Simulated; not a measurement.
# The pair Cl···H₂Se, charge −1: a pair, distance and angle

Aim: map the energy of the pair Cl···H₂Se, charge −1 over two coordinates, and find its wells, ridges and stiffness.

The runs use an electronic-structure code; RKS wB97M-V/def2-SVPD.

## Step 1: Where the work starts

4 atoms, charge -1, spin multiplicity 1.

Atoms are counted from 1 here; the program's logs count them from 0.

Bond lengths: Se2–H3 1.477 Å, Se2–H4 1.526 Å. Angles: H3–Se2–H4 90.3°.

Coordinates:

```xyz
4

Cl   -0.17720   -0.02994   -2.59388
Se   -0.45733    0.24988    0.44689
H     0.83922   -0.41185    0.19649
H    -0.20468    0.19190    1.95059
```

## Step 2: Geometry optimisation

Contents of input.yaml:

```yaml
crystal:
  periodic: [false, false, false]
  atoms:
    - { symbol: Cl, position_ang: [-0.177204, -0.029936, -2.59388] }
    - { symbol: Se, position_ang: [-0.457329, 0.249884, 0.446895] }
    - { symbol: H, position_ang: [0.839215, -0.411846, 0.196492] }
    - { symbol: H, position_ang: [-0.204683, 0.191898, 1.950592] }
total_charge: -1
basis:
  gaussian: { orbitals: def2-SVPD }
hamiltonian:
  xc: { name: wB97M-V }
output:
  forces: true
relax:
  f_tol: 0.003
  max_steps: 120
```

Command:

```console
dft run input.yaml --threads 1 --pin off --max-ram 2560MiB --backend cpu --events-out ev --progress --plain --runs-dir out
```

Output, cut to the lines that bear on the results:

```text
Warning: RAYON_NUM_THREADS=1 ignored (pool sized by the plan → 1); use --threads N
[...]
Functional definition: wB97M-V
[...]
  gx(w, u) = 1 - cx + cx01*u + cx10*w
  gss(w, u) = css00 + css04*u^4 + css10*w + css20*w^2 + css43*w^4*u^3
  gos(w, u) = cos00 + cos10*w + (cos20 + cos21*u)*w^2 + (cos60 + cos61*u)*w^6
[...]
      + integral(e_c_pw_mod_opposite_spin*gos(b97_w_opposite, b97_u_opposite)) + vv10(b, c)
843 factors; integrals over basis functions are off by at most 2.1e-4 eV
288 factors; integrals over basis functions are off by at most 2.1e-6 eV
[...]
mean field -77890.96742288 eV, -2862.4402563969 hartree, gradient 4.3e-5 eV, S^2 0.000000; 0 other end points of the search recorded, 0 dependent functions left out
[...]
reference -77890.96747861 eV, -2862.4402584448 hartree; 27, 27 occupied and 57, 57 virtual orbitals, 843 factors
relax step   1: F+E_penalty+E_count = -77890.96742288 eV  Δ(F+E_penalty+E_count) = +0.000e0 eV  max|allowed force component| = 6.652e-1 eV/Å  Δτ_max = 0.0000 Å  (26 SCF iters, accepted)
[...]
relax step   4: F+E_penalty+E_count = -77891.00007454 eV  Δ(F+E_penalty+E_count) = -4.236e-3 eV  max|allowed force component| = 5.123e-2 eV/Å  Δτ_max = 0.0565 Å  (30 SCF iters, accepted)
[...]
relax step   7: F+E_penalty+E_count = -77891.03832450 eV  Δ(F+E_penalty+E_count) = -2.277e-2 eV  max|allowed force component| = 8.402e-1 eV/Å  Δτ_max = 0.1939 Å  (30 SCF iters, accepted)
[...]
relax step  10: F+E_penalty+E_count = -77891.23635848 eV  Δ(F+E_penalty+E_count) = -5.521e-2 eV  max|allowed force component| = 4.190e-1 eV/Å  Δτ_max = 0.1950 Å  (30 SCF iters, accepted)
[...]
relax step  13: F+E_penalty+E_count = -77891.27538475 eV  Δ(F+E_penalty+E_count) = -4.409e-4 eV  max|allowed force component| = 2.214e-2 eV/Å  Δτ_max = 0.0172 Å  (26 SCF iters, accepted)
[...]
relax step  14: F+E_penalty+E_count = -77891.27532715 eV  Δ(F+E_penalty+E_count) = +5.760e-5 eV  max|allowed force component| = 5.111e-2 eV/Å  Δτ_max = 0.0122 Å  (28 SCF iters, rejected (line search))
[...]
relax step  15: F+E_penalty+E_count = -77891.27548412 eV  Δ(F+E_penalty+E_count) = -9.937e-5 eV  max|allowed force component| = 1.076e-3 eV/Å  Δτ_max = 0.0053 Å  (29 SCF iters, accepted)
843 factors; integrals over basis functions are off by at most 5.0e-4 eV
288 factors; integrals over basis functions are off by at most 1.6e-6 eV
mean field -77891.27548412 eV, -2862.4515774385 hartree, gradient 6.0e-5 eV, S^2 0.000000; 1 other end points of the search recorded, 0 dependent functions left out
[...]
reference -77891.27553447 eV, -2862.4515792889 hartree; 27, 27 occupied and 57, 57 virtual orbitals, 843 factors
Total energy: -77891.27553447 eV, -2862.4515792889 hartree
Atom 0 at     0.506662    -0.354921    -2.202019 Å, force    -0.000552     0.000295     0.000368 eV/Å
Atom 1 at    -0.747234     0.419500     0.976872 Å, force     0.000407    -0.000252    -0.001076 eV/Å
Atom 2 at    -0.185247     0.073069    -0.433570 Å, force     0.000183    -0.000109    -0.000287 eV/Å
Atom 3 at     0.425817    -0.137648     1.658816 Å, force    -0.000039     0.000065     0.000995 eV/Å
Dipole moment:    -0.403192     0.260114     1.264626 e Å
```

It took 57 s on 1 thread of AMD EPYC 9R45 (Zen 5), shared host; peak memory 0.27 GiB.

Step by step:

```csv
step,energy from step 1 (eV),largest force component (eV/Å)
1,0.0000,0.6652
2,-0.0184,0.2301
3,-0.0284,0.0680
4,-0.0327,0.0512
5,-0.0375,0.1374
6,-0.0481,0.5398
7,-0.0709,0.8402
8,-0.1281,0.7192
9,-0.2137,0.3986
10,-0.2689,0.4190
11,-0.3067,0.0792
12,-0.3075,0.0381
13,-0.3080,0.0221
14,-0.3079,0.0511
15,-0.3081,0.0011
```

Distances of close pairs at the start and the end, largest changes first:

```csv
bond,before (Å),after (Å),change (Å)
Se2–H3,1.477,1.557,+0.080
Se2–H4,1.526,1.467,-0.059
```

## Step 3: Reference: H2Se by itself, as typed

Contents of input.yaml:

```yaml
crystal:
  periodic: [false, false, false]
  atoms:
    - { symbol: Se, position_ang: [-0.747234, 0.4195, 0.976872] }
    - { symbol: H, position_ang: [-0.185247, 0.073069, -0.43357] }
    - { symbol: H, position_ang: [0.425817, -0.137648, 1.658816] }
basis:
  gaussian: { orbitals: def2-SVPD }
hamiltonian:
  xc: { name: wB97M-V }
output:
  forces: true
```

Command:

```console
dft run input.yaml --threads 1 --pin off --max-ram 2560MiB --backend cpu --events-out ev --progress --plain --runs-dir out
```

Output, cut to the lines that bear on the results:

```text
Warning: RAYON_NUM_THREADS=1 ignored (pool sized by the plan → 1); use --threads N
[...]
[... 1 set-up line as earlier in the session ...]
[...]
  gx(w, u) = 1 - cx + cx01*u + cx10*w
  gss(w, u) = css00 + css04*u^4 + css10*w + css20*w^2 + css43*w^4*u^3
  gos(w, u) = cos00 + cos10*w + (cos20 + cos21*u)*w^2 + (cos60 + cos61*u)*w^6
[...]
      + integral(e_c_pw_mod_opposite_spin*gos(b97_w_opposite, b97_u_opposite)) + vv10(b, c)
549 factors; integrals over basis functions are off by at most 1.2e-3 eV
175 factors; integrals over basis functions are off by at most 2.6e-5 eV
[...]
mean field -65370.20491673 eV, -2402.3107211736 hartree, gradient 1.7e-5 eV, S^2 0.000000; 0 other end points of the search recorded, 0 dependent functions left out
[...]
reference -65370.20498007 eV, -2402.3107235013 hartree; 18, 18 occupied and 39, 39 virtual orbitals, 549 factors
Total energy: -65370.20498007 eV, -2402.3107235013 hartree
Atom 0 at    -0.747234     0.419500     0.976872 Å, force     0.508845    -0.322596    -1.472041 eV/Å
Atom 1 at    -0.185247     0.073069    -0.433570 Å, force    -0.537260     0.340602     1.554054 eV/Å
Atom 2 at     0.425817    -0.137648     1.658816 Å, force     0.028415    -0.018006    -0.082014 eV/Å
Dipole moment:     0.124783    -0.064492    -0.041633 e Å
```

Wall time 2 s (1 thread of AMD EPYC 9R45 (Zen 5), shared host); peak memory 0.16 GiB.

## Step 4: The part Cl− alone, at the geometry typed

Contents of input.yaml:

```yaml
crystal:
  periodic: [false, false, false]
  atoms:
    - { symbol: Cl, position_ang: [0.506662, -0.354921, -2.202019] }
total_charge: -1
basis:
  gaussian: { orbitals: def2-SVPD }
hamiltonian:
  xc: { name: wB97M-V }
```

Command:

```console
dft run input.yaml --threads 1 --pin off --max-ram 2560MiB --backend cpu --events-out ev --progress --plain --runs-dir out
```

Output, cut to the lines that bear on the results:

```text
Warning: RAYON_NUM_THREADS=1 ignored (pool sized by the plan → 1); use --threads N
[...]
[... 1 set-up line as earlier in the session ...]
[...]
  gx(w, u) = 1 - cx + cx01*u + cx10*w
  gss(w, u) = css00 + css04*u^4 + css10*w + css20*w^2 + css43*w^4*u^3
  gos(w, u) = cos00 + cos10*w + (cos20 + cos21*u)*w^2 + (cos60 + cos61*u)*w^6
[...]
      + integral(e_c_pw_mod_opposite_spin*gos(b97_w_opposite, b97_u_opposite)) + vv10(b, c)
224 factors; their error is unknown
57 factors; integrals over basis functions are off by at most 9.0e-5 eV
[...]
mean field -12520.38482046 eV, -460.1156555303 hartree, gradient 1.2e-5 eV, S^2 0.000000; 0 other end points of the search recorded, 0 dependent functions left out
reference -12520.38484787 eV, -460.1156565377 hartree; 9, 9 occupied and 18, 18 virtual orbitals, 224 factors
Total energy: -12520.38484787 eV, -460.1156565377 hartree
```

Run time: 0.34 s. Hardware: 1 thread of AMD EPYC 9R45 (Zen 5), shared host; peak memory 0.12 GiB.

## Step 5: The grid

- distance H3···Cl1: 11 values from 1.635 to 3.035 Å
- turn of Cl1 about H3: 11 values from −90 to 90 °

Nothing else is relaxed (both partners rigid). Energies count from the ion and the molecule far apart, frozen as in the relaxed pair, each in its own basis (no counterpoise correction).

Of the runs on the grid, 3 are shown in the steps below; the others differ only in the two coordinates.

## Step 6: The run at distance H3···Cl1 = 1.895 Å, turn of Cl1 about H3 = 0°

Contents of input.yaml:

```yaml
crystal:
  periodic: [false, false, false]
  atoms:
    - { symbol: Cl, position_ang: [0.488315, -0.343572, -2.155125] }
    - { symbol: Se, position_ang: [-0.747234, 0.4195, 0.976872] }
    - { symbol: H, position_ang: [-0.185247, 0.073069, -0.43357] }
    - { symbol: H, position_ang: [0.425817, -0.137648, 1.658816] }
total_charge: -1
basis:
  gaussian: { orbitals: def2-SVPD }
hamiltonian:
  xc: { name: wB97M-V }
output:
  forces: true
```

Command:

```console
dft run input.yaml --threads 1 --pin off --max-ram 2560MiB --backend cpu --events-out ev --progress --plain --runs-dir out
```

Output, cut to the lines that bear on the results:

```text
Warning: RAYON_NUM_THREADS=1 ignored (pool sized by the plan → 1); use --threads N
[...]
[... 1 set-up line as earlier in the session ...]
[...]
  gx(w, u) = 1 - cx + cx01*u + cx10*w
  gss(w, u) = css00 + css04*u^4 + css10*w + css20*w^2 + css43*w^4*u^3
  gos(w, u) = cos00 + cos10*w + (cos20 + cos21*u)*w^2 + (cos60 + cos61*u)*w^6
[...]
      + integral(e_c_pw_mod_opposite_spin*gos(b97_w_opposite, b97_u_opposite)) + vv10(b, c)
794 factors; integrals over basis functions are off by at most 9.1e-4 eV
259 factors; integrals over basis functions are off by at most 2.4e-5 eV
[...]
mean field -77891.27272401 eV, -2862.4514760064 hartree, gradient 1.3e-5 eV, S^2 0.000000; 0 other end points of the search recorded, 0 dependent functions left out
[...]
reference -77891.27277398 eV, -2862.4514778428 hartree; 27, 27 occupied and 57, 57 virtual orbitals, 794 factors
Total energy: -77891.27277398 eV, -2862.4514778428 hartree
Atom 0 at     0.488315    -0.343572    -2.155125 Å, force     0.039008    -0.024205    -0.101397 eV/Å
Atom 1 at    -0.747234     0.419500     0.976872 Å, force    -0.068694     0.042566     0.177164 eV/Å
Atom 2 at    -0.185247     0.073069    -0.433570 Å, force     0.029753    -0.018671    -0.081779 eV/Å
Atom 3 at     0.425817    -0.137648     1.658816 Å, force    -0.000067     0.000309     0.006012 eV/Å
Dipole moment:    -0.376957     0.243663     1.192697 e Å
```

It took 4 s on 1 thread of AMD EPYC 9R45 (Zen 5), shared host; peak memory 0.23 GiB.

Energy on the map's scale: −66 kJ/mol.

## Step 7: Point distance H3···Cl1 = 2.485 Å, turn of Cl1 about H3 = −18°

Edit input.yaml of step 6 so:

```diff
@@ -3,3 +3,3 @@
   atoms:
-    - { symbol: Cl, position_ang: [0.488315, -0.343572, -2.155125] }
+    - { symbol: Cl, position_ang: [0.024834, -0.1452, -2.900035] }
     - { symbol: Se, position_ang: [-0.747234, 0.4195, 0.976872] }
```

Command:

```console
dft run input.yaml --threads 1 --pin off --max-ram 2560MiB --backend cpu --events-out ev --progress --plain --runs-dir out
```

Output, cut to the lines that bear on the results:

```text
Warning: RAYON_NUM_THREADS=1 ignored (pool sized by the plan → 1); use --threads N
[...]
[... 1 set-up line as earlier in the session ...]
[...]
  gx(w, u) = 1 - cx + cx01*u + cx10*w
  gss(w, u) = css00 + css04*u^4 + css10*w + css20*w^2 + css43*w^4*u^3
  gos(w, u) = cos00 + cos10*w + (cos20 + cos21*u)*w^2 + (cos60 + cos61*u)*w^6
[...]
      + integral(e_c_pw_mod_opposite_spin*gos(b97_w_opposite, b97_u_opposite)) + vv10(b, c)
794 factors; integrals over basis functions are off by at most 1.2e-3 eV
259 factors; integrals over basis functions are off by at most 3.0e-5 eV
[...]
mean field -77891.11236803 eV, -2862.4455830328 hartree, gradient 3.8e-5 eV, S^2 0.000000; 0 other end points of the search recorded, 0 dependent functions left out
[...]
reference -77891.11242201 eV, -2862.4455850167 hartree; 27, 27 occupied and 57, 57 virtual orbitals, 794 factors
Total energy: -77891.11242201 eV, -2862.4455850167 hartree
Atom 0 at     0.024834    -0.145200    -2.900035 Å, force     0.001665     0.015717     0.361621 eV/Å
Atom 1 at    -0.747234     0.419500     0.976872 Å, force     0.468370    -0.282999    -1.050420 eV/Å
Atom 2 at    -0.185247     0.073069    -0.433570 Å, force    -0.480974     0.271788     0.667375 eV/Å
Atom 3 at     0.425817    -0.137648     1.658816 Å, force     0.010939    -0.004506     0.021424 eV/Å
Dipole moment:    -0.279822     0.232737     2.018408 e Å
```

Wall time 4.6 s (1 thread of AMD EPYC 9R45 (Zen 5), shared host); peak memory 0.24 GiB.

That is −50 kJ/mol from the zero.

## Step 8: Grid point distance H3···Cl1 = 2.023 Å, turn of Cl1 about H3 = 90°

Edit input.yaml of step 7 so:

```diff
@@ -3,3 +3,3 @@
   atoms:
-    - { symbol: Cl, position_ang: [0.024834, -0.1452, -2.900035] }
+    - { symbol: Cl, position_ang: [1.474343, -0.720817, 0.407879] }
     - { symbol: Se, position_ang: [-0.747234, 0.4195, 0.976872] }
```

Command:

```console
dft run input.yaml --threads 1 --pin off --max-ram 2560MiB --backend cpu --events-out ev --progress --plain --runs-dir out
```

Output, cut to the lines that bear on the results:

```text
Warning: RAYON_NUM_THREADS=1 ignored (pool sized by the plan → 1); use --threads N
[...]
[... 1 set-up line as earlier in the session ...]
[...]
  gx(w, u) = 1 - cx + cx01*u + cx10*w
  gss(w, u) = css00 + css04*u^4 + css10*w + css20*w^2 + css43*w^4*u^3
  gos(w, u) = cos00 + cos10*w + (cos20 + cos21*u)*w^2 + (cos60 + cos61*u)*w^6
[...]
      + integral(e_c_pw_mod_opposite_spin*gos(b97_w_opposite, b97_u_opposite)) + vv10(b, c)
795 factors; integrals over basis functions are off by at most 9.4e-4 eV
261 factors; integrals over basis functions are off by at most 2.3e-5 eV
[...]
mean field -77888.78274554 eV, -2862.3599709853 hartree, gradient 6.7e-5 eV, S^2 0.000000; 0 other end points of the search recorded, 0 dependent functions left out
[...]
reference -77888.78279032 eV, -2862.3599726312 hartree; 27, 27 occupied and 57, 57 virtual orbitals, 795 factors
Total energy: -77888.78279032 eV, -2862.3599726312 hartree
Atom 0 at     1.474343    -0.720817     0.407879 Å, force     6.104213    -3.135725    -1.617613 eV/Å
Atom 1 at    -0.747234     0.419500     0.976872 Å, force    -4.479450     2.220939    -0.564001 eV/Å
Atom 2 at    -0.185247     0.073069    -0.433570 Å, force    -1.231899     0.690474     1.585996 eV/Å
Atom 3 at     0.425817    -0.137648     1.658816 Å, force    -0.392863     0.224313     0.595618 eV/Å
Dipole moment:    -0.584593     0.300236     0.153426 e Å
```

It took 4.5 s on 1 thread of AMD EPYC 9R45 (Zen 5), shared host; peak memory 0.25 GiB.

Energy on the map's scale: 174 kJ/mol.

## Step 9: The map

121 points were computed. Energies in kJ/mol, from the ion and the molecule far apart, frozen as in the relaxed pair, each in its own basis (no counterpoise correction):

```csv
"turn of Cl1 about H3 (°) ↓, distance H3···Cl1 (Å) →",1.635,1.691,1.782,1.895,2.023,2.166,2.320,2.485,2.660,2.843,3.035
90,469,415,336,252,174,107,55,15,−12,−28,−37
72,149,123,86,50,19,−4,−20,−30,−35,−36,−35
54,29,15,−3,−19,−31,−38,−42,−42,−40,−37,−33
36,−22,−31,−41,−48,−52,−53,−51,−47,−43,−38,−33
18,−45,−51,−58,−62,−62,−60,−56,−51,−45,−39,−33
0,−52,−57,−63,−66,−66,−63,−58,−52,−45,−39,−34
−18,−45,−51,−58,−62,−62,−60,−56,−50,−44,−38,−33
−36,−24,−32,−42,−49,−53,−53,−51,−47,−42,−36,−31
−54,19,6,−11,−25,−35,−41,−42,−41,−38,−34,−29
−72,101,78,47,18,−4,−20,−29,−33,−34,−32,−29
−90,273,230,169,111,61,23,−3,−19,−27,−30,−30
```

The largest force on an atom (eV/Å) at each point:

| turn of Cl1 about H3 (°) ↓, distance H3···Cl1 (Å) → | 1.635 | 1.691 | 1.782 | 1.895 | 2.023 | 2.166 | 2.320 | 2.485 | 2.660 | 2.843 | 3.035 |
| --- | --- | --- | --- | --- | --- | --- | --- | --- | --- | --- | --- |
| 90 | 14.3 | 13.1 | 11.3 | 9.1 | 7.1 | 5.2 | 3.6 | 2.4 | 1.9 | 1.8 | 1.8 |
| 72 | 6.5 | 5.7 | 4.6 | 3.5 | 2.5 | 1.6 | 1.7 | 1.7 | 1.7 | 1.7 | 1.7 |
| 54 | 3.2 | 2.7 | 2.0 | 1.4 | 1.1 | 1.2 | 1.3 | 1.4 | 1.5 | 1.5 | 1.6 |
| 36 | 2.2 | 1.8 | 1.2 | 0.6 | 0.8 | 0.9 | 1.0 | 1.1 | 1.2 | 1.4 | 1.4 |
| 18 | 1.8 | 1.4 | 0.9 | 0.4 | 0.4 | 0.6 | 0.9 | 1.1 | 1.2 | 1.4 | 1.4 |
| 0 | 1.6 | 1.2 | 0.7 | 0.2 | 0.3 | 0.6 | 0.9 | 1.1 | 1.3 | 1.4 | 1.5 |
| −18 | 1.6 | 1.2 | 0.7 | 0.3 | 0.4 | 0.7 | 1.0 | 1.2 | 1.3 | 1.4 | 1.5 |
| −36 | 1.9 | 1.5 | 1.0 | 0.6 | 0.8 | 0.9 | 1.1 | 1.3 | 1.4 | 1.5 | 1.6 |
| −54 | 2.9 | 2.4 | 1.8 | 1.2 | 1.1 | 1.2 | 1.3 | 1.5 | 1.6 | 1.6 | 1.7 |
| −72 | 5.2 | 4.4 | 3.4 | 2.4 | 1.6 | 1.6 | 1.7 | 1.7 | 1.7 | 1.8 | 1.8 |
| −90 | 9.9 | 8.7 | 7.0 | 5.3 | 3.7 | 2.4 | 1.9 | 1.9 | 1.9 | 1.8 | 1.8 |

## Step 10: Outcome

| quantity | value |
| --- | --- |
| lowest point | distance H3···Cl1 = 1.895 Å, turn of Cl1 about H3 = 0°, −66 kJ/mol |
| highest computed point | distance H3···Cl1 = 1.635 Å, turn of Cl1 about H3 = 90°, 535 kJ/mol above the lowest |
| largest force on an atom (eV/Å) | 0.2 at distance H3···Cl1 = 1.895 Å, turn of Cl1 about H3 = 0° to 14.3 at distance H3···Cl1 = 1.635 Å, turn of Cl1 about H3 = 90°; 0.2 at the lowest point |
| time for the whole task | 9.9 min on 1 thread, shared host |

**Reading.** The lowest computed point is at distance H3···Cl1 = 1.895 Å, turn of Cl1 about H3 = 0°, −66 kJ/mol from the ion and the molecule far apart, frozen as in the relaxed pair, each in its own basis (no counterpoise correction). The grid is coarse, so the lowest point of the scanned range may lie between grid points; coordinates that were held can hide deeper minima. The grid shows no other well, apart from its symmetry copies. The highest computed point, distance H3···Cl1 = 1.635 Å, turn of Cl1 about H3 = 90°, lies 535 kJ/mol above the lowest. Round the minimum the two coordinates are nearly uncoupled. No counterpoise correction was made, so wells between separate parts tend to come out somewhat too deep.
